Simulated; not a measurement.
# SiSnCl2 (chair-type functionalised monolayer, one sheet): from bands to localised orbitals

Aim: build maximally localised Wannier functions for SiSnCl2 (chair-type functionalised monolayer, one sheet) from several sets of trial orbitals, and check spreads and centres, and how well the models interpolate the bands. The runs, in order: PBE, anion s p, 6×6×1; PBE, anion p, 6×6×1; PBE, all s p, disentangled, 6×6×1; r2SCAN, anion s p, 6×6×1; r2SCAN, anion p, 6×6×1; PBE with spin-orbit coupling, anion s p, 6×6×1; PBE with spin-orbit coupling, anion p, 6×6×1; PBE with spin-orbit coupling, all s p, disentangled, 6×6×1 (level, trial orbitals, Wannier mesh).

Program: an electronic-structure code. Level of theory: plane waves, PAW. These are calculated values, not measurements.

2 further runs of the same task are left out: 2 that didn't finish.

## 1. The system as given

The structure is trigonal, space group P3m1 (No. 156). The conventional cell has a = 4.346 Å, b = 4.346 Å, c = 34.100 Å, α = 90.00°, β = 90.00°, γ = 120.00°. Si (site symmetry 3m) is surrounded by 1 Cl at 2.08 Å and 3 Sn at 2.62 Å. Sn (site symmetry 3m) is surrounded by 1 Cl at 2.34 Å and 3 Si at 2.62 Å. Cl (site symmetry 3m) has 1 Si at 2.08 Å as nearest neighbours. Cl (site symmetry 3m) has 1 Sn at 2.34 Å as nearest neighbours.

Structure file:

```
CELL_PARAMETERS angstrom
4.34570 0.00000 0.00000
-2.17285 3.76348 0.00000
0.00000 0.00000 34.10027
ATOMIC_POSITIONS crystal
Si 0.33333 0.66667 0.30391
Sn 0.66667 0.33333 0.28214
Cl 0.33333 0.66667 0.36495
Cl 0.66667 0.33333 0.21365
```

The cell was relaxed beforehand with r2SCAN; those runs aren't shown. The cell holds one sheet and vacuum, and is periodic in the plane alone; ε, where given, is a mean over the whole height of the cell, so ε₂ and ε₁ − 1 scale inversely with that height and aren't the sheet's own values. Spin-orbit coupling, which matters for Sn, is in the runs so named alone.

## 2. PBE, anion s p, 6×6×1

File input.yaml:

```yaml
crystal:
  lattice:
    - [4.3456965564, 0.0, 0.0]
    - [-2.1728482782, 3.763483615, 0.0]
    - [0.0, 0.0, 34.100266664]
  atoms:
    - { symbol: Si, position: [0.3333333333, 0.6666666667, 0.3039053351] }
    - { symbol: Sn, position: [0.6666666667, 0.3333333333, 0.2821428996] }
    - { symbol: Cl, position: [0.3333333333, 0.6666666667, 0.3649452006] }
    - { symbol: Cl, position: [0.6666666667, 0.3333333333, 0.2136484835] }
  periodic: [true, true, false]
kpoints:
  mp_grid: { grid: [6, 6, 1] }
  band_path:
    path:
      - [0, 0, 0]
      - [0.5, 0, 0]
      - [0.3333333333333, 0.3333333333333, 0]
      - [0, 0, 0]
    npoints: 10
hamiltonian:
  xc: pbe
scf:
  occupations: { method: fixed }
  n_extra_bands: 6
output:
  forces: false
  stress: false
  eigenvalues: true
  wannier:
    kmesh: [6, 6, 1]
    projections: [{ species: Cl, l: s, shell: 3 }, { species: Cl, l: p, shell: 3 }]
    minimise: true
    write_hr: true
    conv_tol: 1.0e-08
    max_iter: 3000
```

The log of the run, cut to the lines that bear on the results:

```text
scf.n_extra_bands = 6 over 16 filled bands (N_el = 32.0): the run solves 22 bands
[...]
Pseudopotentials: kind: paw
Pseudopotential: Si, paw, valence charge 4, recommended cutoff 420 eV (normal), Si.paw
Pseudopotential: Sn, paw, valence charge 14, recommended cutoff 420 eV (normal), Sn.paw
Pseudopotential: Cl, paw, valence charge 7, recommended cutoff 420 eV (normal), Cl.paw
Functional definition: PBE
[...]
Crystal: 4 atoms, lattice volume = 557.708 Å³
Basis set: ecut = 420 eV, 10979 PW (Γ)
Bands: 22, of which v1, the nominal top of the filled ones, is band 16 counted from 1 (15 counted from 0)
Symmetry: 6 space group operations
[...]
NSCF: frozen V_eff on 10 k-points, pencils in batches of 32, up to order 88
the Wannier pass solved 10 of the 36 points of its mesh, and has the states at the others by symmetry: states obtained by the crystal's operations at points that were solved too leave a residual of 1.96e-13 eV (read by the count's bands and the next), within 8.33e-6 eV
SCF converged after 8 iterations
Free energy (F): -8821.236652 eV
[...]
E sigma→0 (E₀):  -8821.236652 eV
Fermi energy:    -6.033664 eV
[...]
--- Band table (eV; the first three rows and the last of 7) ---
[... band rows left out ...]
[...]
  ° read free of the cell's end (the report's vacuum.weakly_bound_levels)
Wannier search: line search 1 of at most 3000: gauge-dependent spread (as the search counts it) 2.0608770 Å², largest recent change 7.1e-1 Å² and fall left 4.0e-3 Å² against conv_tol 1.0e-8 Å², 0 stops escaped
```

It took 3.9 s on 1 × NVIDIA H100 80GB HBM3 with 2 threads of AMD EPYC 7R13 (Zen 3), shared host; peak host memory 1.4 GiB.

wannier.win, as written (k points left out):

```
! dft wannier90 interface
! projections by site (counted from 0) and shell: 2 3S, 3 3S, 2 3P, 3 3P
! states of the run's bands (counted from 1): 6-7, combinations of 8-16
! their least projectability: 0.7981
num_bands = 8
num_wann  = 8
num_iter  = 2000
conv_tol = 1e-8
conv_window = 5
guiding_centres = true
write_hr = true

begin unit_cell_cart
Ang
  4.345696556410996  0.0  0.0
  -2.172848278205498  3.7634836149904776  0.0
  0.0  0.0  34.100266664
end unit_cell_cart

begin atoms_frac
Si  0.33333333333333326  0.6666666666666666  0.3039053351
Sn  0.6666666666666666  0.3333333333333333  0.2821428996
Cl  0.33333333333333326  0.6666666666666666  0.3649452006
Cl  0.6666666666666666  0.3333333333333333  0.2136484835
end atoms_frac

mp_grid = 6 6 1
```

wannier.win names the bands that the functions span: 6-7, combinations of 8-16 (counted from 1; 16 are filled). Combinations are drawn from entangled bands, so such a model needn't follow any one band.

The head of wannier.spreads.toml:

```toml
omega_i_ang2 = 11.022745336493983
omega_d_ang2 = 0.008038290189059844
omega_od_ang2 = 1.1793072358287502
omega_total_ang2 = 12.210090862511793
least_projectability = 0.7981474261834349
b_vectors_match_mmn = true
n_iter = 38
converged = true
rejected_fitted_steps = 1
```

The functions (centres in Å, on-site energies from the top of the filled bands):

| n | x | y | z | spread (Å²) | on-site (eV) | nearest atoms | distance (Å) |
| --- | --- | --- | --- | --- | --- | --- | --- |
| 1 | -0.373 | 2.294 | 12.389 | 1.398 | -6.609 | Cl3 | 0.43 |
| 2 | 2.557 | 1.476 | 7.367 | 1.583 | -5.539 | Cl4 | 0.45 |
| 3 | 0.000 | 2.509 | 11.697 | 1.504 | -7.589 | Cl3 | 0.75 |
| 4 | 0.373 | 2.294 | 12.389 | 1.398 | -6.609 | Cl3 | 0.43 |
| 5 | 0.000 | 2.939 | 12.389 | 1.398 | -6.609 | Cl3 | 0.43 |
| 6 | 2.173 | 1.254 | 8.111 | 1.764 | -6.041 | Cl4 | 0.83 |
| 7 | 1.789 | 1.476 | 7.367 | 1.583 | -5.539 | Cl4 | 0.45 |
| 8 | 2.173 | 0.811 | 7.367 | 1.583 | -5.539 | Cl4 | 0.45 |

The largest hoppings ⟨m, 0|H|n, R⟩, one of each Hermitian pair (signs follow the phases of the functions):

| m | n | R | distance (Å) | t (eV) |
| --- | --- | --- | --- | --- |
| 4 | 5 | 0 0 0 | 0.75 | -3.277 |
| 1 | 4 | 0 0 0 | 0.75 | -3.277 |
| 1 | 5 | 0 0 0 | 0.75 | -3.277 |
| 7 | 8 | 0 0 0 | 0.77 | -3.269 |
| 2 | 7 | 0 0 0 | 0.77 | 3.269 |
| 2 | 8 | 0 0 0 | 0.77 | 3.269 |
| 1 | 3 | 0 0 0 | 0.81 | 2.668 |
| 3 | 5 | 0 0 0 | 0.81 | 2.668 |

Interpolated bands at the corners of the path, eV from the top of the filled bands:

| point | e1 | e2 | e3 | e4 | e5 | e6 | e7 | e8 |
| --- | --- | --- | --- | --- | --- | --- | --- | --- |
| Γ | -15.84 | -14.50 | -5.75 | -3.55 | -3.19 | -3.19 | -1.97 | -1.97 |
| M | -15.75 | -14.41 | -4.90 | -3.96 | -3.39 | -2.98 | -2.37 | -2.20 |
| K | -15.74 | -14.40 | -5.21 | -3.90 | -3.30 | -2.73 | -2.41 | -2.20 |
| Γ | -15.84 | -14.50 | -5.75 | -3.55 | -3.19 | -3.19 | -1.97 | -1.97 |

Along the path each interpolated band stays within 0.00, 0.00, 1.03, 0.14, 0.55, 0.44, 0.19, 0.21 eV of the nearest computed level, from the lowest band up.

Misses of an eV or more mean that the model does not follow those bands.

## 3. PBE, anion p, 6×6×1

input.yaml, as its differences from that of step 2:

```diff
@@ -31,3 +31,3 @@
     kmesh: [6, 6, 1]
-    projections: [{ species: Cl, l: s, shell: 3 }, { species: Cl, l: p, shell: 3 }]
+    projections: [{ species: Cl, l: p, shell: 3 }]
     minimise: true
```

The log of the run:

```text
scf.n_extra_bands = 6 over 16 filled bands (N_el = 32.0): the run solves 22 bands
Engine: dft, x86_64-unknown-linux-gnu
[... 5 set-up lines as earlier in the session ...]
  parameter kappa = 0.804
  parameter beta = 0.06672455060314922
  exchange = pbe_x(kappa = kappa, mu = beta*pi^2/3)
  correlation = pbe_c(beta = beta)
Crystal: 4 atoms, lattice volume = 557.708 Å³
Basis set: ecut = 420 eV, 10979 PW (Γ)
Bands: 22, of which v1, the nominal top of the filled ones, is band 16 counted from 1 (15 counted from 0)
[... 1 set-up line as earlier in the session ...]
Space group: P3m1 (ITA 156), of the structure as read, at distance tolerance 8.2e-5 Å
k-points: 7 of 36 (time reversal used)
Non-local potential: Si, projectors of the file, l = 0: 2, l = 1: 2, l = 2: 2
Non-local potential: Sn, projectors of the file, l = 0: 2, l = 1: 2, l = 2: 2, l = 3: 2
Non-local potential: Cl, projectors of the file, l = 0: 2, l = 1: 2, l = 2: 2
PAW form: soft (Blöchl's): semilocal exchange-correlation on the pseudo side does not see the compensation charge
PAW one-centre angular grid: Si, 110 points (default); XC on 64 Gauss nodes
PAW one-centre angular grid: Sn, 590 points (default); XC on 64 Gauss nodes
PAW one-centre angular grid: Cl, 110 points (default); XC on 64 Gauss nodes
Initial density: superposition of atomic densities (neutral atoms: chi_scale 0, normalization atom), corrected by the library's trained network
Initial wavefunctions: pseudopotential atomic-orbital guess
Functional: x = pbe(κ = 0.804, μ = 0.2195149727645171), c = pbe(β = 0.06672455060314922)
SCF iter   1: F=—  HF=-8821.239405 eV  |F-HF|=—  |Δ(HF+E_count)|=         —  Δρ=1.04e-3  dr2=2.25e-2  ethr=1.77e-3  ⟨swp⟩=7.4  Hψ=904  notcnv=0  defer=27
preconditioner: auto → Resta (q_TF=auto, 1.694 Å⁻¹)  ε∞=1.7  [insulator: Δε(μ)=0.703 eV  Ē_g=8.249 eV  n_scr=36 (ndim 8)  ℏωp=6.7 eV  f_vac=0.754  ε∞_Penn≈1.7  vacuum switching on, ρ_ref=4.9e-3 e/Å³]
SCF iter   2: F=—  HF=-8821.238128 eV  |F-HF|=—  |Δ(HF+E_count)|=   1.28e-3  Δρ=7.40e-4  dr2=1.17e-2  ethr=7.02e-5  ⟨swp⟩=4.6  Hψ=365  notcnv=0  defer=28
SCF iter   3: F=—  HF=-8821.236288 eV  |F-HF|=—  |Δ(HF+E_count)|=   1.84e-3  Δρ=3.23e-4  dr2=7.17e-4  ethr=3.66e-5  ⟨swp⟩=3.4  Hψ=190  notcnv=0  defer=28
SCF iter   4: F=—  HF=-8821.236496 eV  |F-HF|=—  |Δ(HF+E_count)|=   2.08e-4  Δρ=1.26e-4  dr2=1.59e-4  ethr=2.24e-6  ⟨swp⟩=3.3  Hψ=302  notcnv=0  defer=28
SCF iter   5: F=—  HF=-8821.236551 eV  |F-HF|=—  |Δ(HF+E_count)|=   5.45e-5  Δρ=4.19e-5  dr2=1.04e-5  ethr=4.97e-7  ⟨swp⟩=2.6  Hψ=218  notcnv=0  defer=28
SCF iter   6: F=—  HF=-8821.236652 eV  |F-HF|=—  |Δ(HF+E_count)|=   1.01e-4  Δρ=1.52e-5  dr2=2.34e-6  ethr=3.25e-8  ⟨swp⟩=2.6  Hψ=291  notcnv=0  defer=28
SCF iter   7: F=—  HF=-8821.236652 eV  |F-HF|=—  |Δ(HF+E_count)|=   1.56e-7  Δρ=4.61e-6  dr2=1.68e-7  ethr=7.30e-9  ⟨swp⟩=2.1  Hψ=263  notcnv=0  defer=28
SCF iter   8: F=-8821.236652 eV  HF=-8821.236652 eV  |F-HF|=7.85e-9  |Δ(HF+E_count)|=   1.26e-7  Δρ=9.68e-7  dr2=6.90e-9  ethr=3.13e-10  ⟨swp⟩=20.4  Hψ=1115  notcnv=0
SCF 1 converged in 8 iterations: F = -8821.236652 eV  dr2 = 6.90e-9
NSCF: frozen V_eff on 31 k-points, pencils in batches of 32, up to order 100
NSCF: frozen V_eff on 10 k-points, pencils in batches of 32, up to order 88
the Wannier pass solved 10 of the 36 points of its mesh, and has the states at the others by symmetry: states obtained by the crystal's operations at points that were solved too leave a residual of 1.96e-13 eV (read by the count's bands and the next), within 8.33e-6 eV
SCF converged after 8 iterations
Free energy (F): -8821.236652 eV
Harris-Foulkes:  -8821.236652 eV  (|F-HF|=7.85e-9)
Internal energy: -8821.236652 eV  (E = F + TS)
E sigma→0 (E₀):  -8821.236652 eV
Fermi energy:    -6.033664 eV
--- Per-component energies (eV) ---
  E_band       = -533.408228
  E_kinetic    = 548.235267
  E_local      = -38590.096651  (includes V_loc(G=0)·N_el)
  E_nonlocal   = 51.216027
  E_hartree    = 19098.535405
  E_xc         = -649.730620
  E_vxc        = -383.951181  (∫ρ·V_xc dr)
  E_paw        = -5970.316278  (= ΣΔE_a)
  E_vpaw       = -355.877669  (= ΣTr[D̂ρ^β])
  E_aug_tail   = 0.000187  (compensation charges beyond the density's cutoff)
  E_ewald      = 16690.920010
  E_smearing   = -0.000000  (= −TS)
  E_closure    = -0.000000  (closes the sum)
  Σ components = -8821.236652   (vs F -8821.236652, Δ=0.00e0)
--- Band table (eV; the first three rows and the last of 7) ---
  k-point 0: bands = ["-27.3138", "-27.1842", "-27.1842", "-27.1504", "-27.1504", "-21.8701", "-20.5298", "-15.6211", "-11.7616", "-9.4602", "-9.2368", "-9.2368", "-8.0093", "-8.0093", "-6.0337", "-6.0337", "-5.3241", "-4.0269", "-2.6370", "-2.6370", "-1.0755", "-0.4011"]
  k-point 1: bands = ["-27.3115", "-27.1863", "-27.1836", "-27.1509", "-27.1473", "-21.8492", "-20.5079", "-15.4024", "-11.8243", "-9.6359", "-9.4559", "-9.3145", "-8.3198", "-8.0772", "-7.3707", "-6.3586", "-4.2492", "-3.7423", "-2.3349", "-1.8221 (-1.8221°)", "-0.8012", "-0.1264"]
  k-point 2: bands = ["-27.3070", "-27.1903", "-27.1829", "-27.1519", "-27.1408", "-21.8069", "-20.4637", "-14.7835", "-12.2624", "-10.2572", "-9.7783", "-9.4718", "-8.7094", "-8.2118", "-8.1050", "-6.7791", "-4.3356", "-3.3485", "-1.5388", "-0.3117 (-0.3117°)", "-0.0502", "0.2390"]
  k-point 6: bands = ["-27.3033", "-27.1913", "-27.1845", "-27.1470", "-27.1417", "-21.7751", "-20.4303", "-13.6898", "-13.2618", "-10.2459", "-10.2324", "-9.9178", "-8.8305", "-8.6405", "-8.1823", "-7.6790", "-2.4535", "-2.2998", "-1.2351", "-0.9040", "-0.1880", "0.1430"]
  ° read free of the cell's end (the report's vacuum.weakly_bound_levels)
Wannier search: line search 1 of at most 3000: gauge-dependent spread (as the search counts it) 0.0869907 Å², largest recent change 8.7e-3 Å² and fall left 4.9e-7 Å² against conv_tol 1.0e-8 Å², 0 stops escaped
WARN: <dir> 8 periodic images of 8 elements of H(R) lie 4.88e-4 to 1.95e-3 Å beyond their element's nearest image, near the 9.77e-4 Å window within which an element is shared among its images; whether they share it moves the interpolated H(k) by 1.6e-2 eV (Frobenius norm, root mean square over the Brillouin zone); at the model's own mesh points H(k) does not change
```

Hardware: 1 × NVIDIA H100 80GB HBM3 with 2 threads of AMD EPYC 7R13 (Zen 3), shared host; peak host memory 1.4 GiB.

wannier.win, as written (k points left out):

```
! dft wannier90 interface
! projections by site (counted from 0) and shell: 2 3P, 3 3P
! states of the run's bands (counted from 1): combinations of 8-16
! their least projectability: 0.7706
num_bands = 6
num_wann  = 6
num_iter  = 2000
conv_tol = 1e-8
conv_window = 5
guiding_centres = true
write_hr = true

begin unit_cell_cart
Ang
  4.345696556410996  0.0  0.0
  -2.172848278205498  3.7634836149904776  0.0
  0.0  0.0  34.100266664
end unit_cell_cart

begin atoms_frac
Si  0.33333333333333326  0.6666666666666666  0.3039053351
Sn  0.6666666666666666  0.3333333333333333  0.2821428996
Cl  0.33333333333333326  0.6666666666666666  0.3649452006
Cl  0.6666666666666666  0.3333333333333333  0.2136484835
end atoms_frac

mp_grid = 6 6 1
```

wannier.win names the bands that the functions span: combinations of 8-16 (counted from 1; 16 are filled). Combinations are drawn from entangled bands, so such a model needn't follow any one band.

The head of wannier.spreads.toml:

```toml
omega_i_ang2 = 12.172163966941426
omega_d_ang2 = 0.01249522740942799
omega_od_ang2 = 0.0744931418901759
omega_total_ang2 = 12.25915233624103
least_projectability = 0.7706106265629872
b_vectors_match_mmn = true
n_iter = 8
converged = true
rejected_fitted_steps = 0
```

The functions (centres in Å, on-site energies from the top of the filled bands):

| n | x | y | z | spread (Å²) | on-site (eV) | nearest atoms | distance (Å) |
| --- | --- | --- | --- | --- | --- | --- | --- |
| 1 | 0.000 | 2.508 | 12.041 | 2.370 | -4.903 | Cl3 | 0.40 |
| 2 | 0.000 | 2.495 | 12.276 | 1.696 | -3.329 | Cl3 | 0.17 |
| 3 | 0.000 | 2.524 | 12.276 | 1.696 | -3.329 | Cl3 | 0.17 |
| 4 | 2.173 | 1.255 | 7.768 | 2.571 | -3.653 | Cl4 | 0.48 |
| 5 | 2.173 | 1.278 | 7.491 | 1.964 | -2.271 | Cl4 | 0.21 |
| 6 | 2.173 | 1.230 | 7.491 | 1.964 | -2.271 | Cl4 | 0.21 |

The largest hoppings ⟨m, 0|H|n, R⟩, one of each Hermitian pair (signs follow the phases of the functions):

| m | n | R | distance (Å) | t (eV) |
| --- | --- | --- | --- | --- |
| 1 | 4 | 0 1 0 | 4.96 | -0.312 |
| 4 | 1 | 1 0 0 | 4.95 | -0.307 |
| 1 | 4 | 0 0 0 | 4.95 | -0.307 |
| 3 | 4 | 0 1 0 | 5.15 | 0.255 |
| 2 | 4 | 0 0 0 | 5.16 | 0.223 |
| 4 | 2 | 1 0 0 | 5.16 | -0.223 |
| 1 | 6 | 0 1 0 | 5.18 | 0.181 |
| 5 | 1 | 1 0 0 | 5.19 | -0.160 |
| 1 | 5 | 0 0 0 | 5.19 | 0.160 |
| 4 | 3 | 1 0 0 | 5.16 | -0.131 |
| 3 | 4 | 0 0 0 | 5.16 | -0.131 |
| 3 | 6 | 0 1 0 | 5.38 | 0.100 |
| 1 | 6 | 0 0 0 | 5.20 | -0.095 |
| 6 | 1 | 1 0 0 | 5.20 | -0.095 |

Interpolated bands at the corners of the path, eV from the top of the filled bands:

| point | e1 | e2 | e3 | e4 | e5 | e6 |
| --- | --- | --- | --- | --- | --- | --- |
| Γ | -5.74 | -3.51 | -3.19 | -3.19 | -1.97 | -1.97 |
| M | -4.84 | -3.95 | -3.39 | -2.95 | -2.37 | -2.20 |
| K | -5.08 | -3.89 | -3.30 | -2.71 | -2.41 | -2.20 |
| Γ | -5.74 | -3.51 | -3.19 | -3.19 | -1.97 | -1.97 |

Along the path each interpolated band stays within 0.96, 0.14, 0.54, 0.42, 0.19, 0.21 eV of the nearest computed level, from the lowest band up.

(Continued in part 2 of 4.)
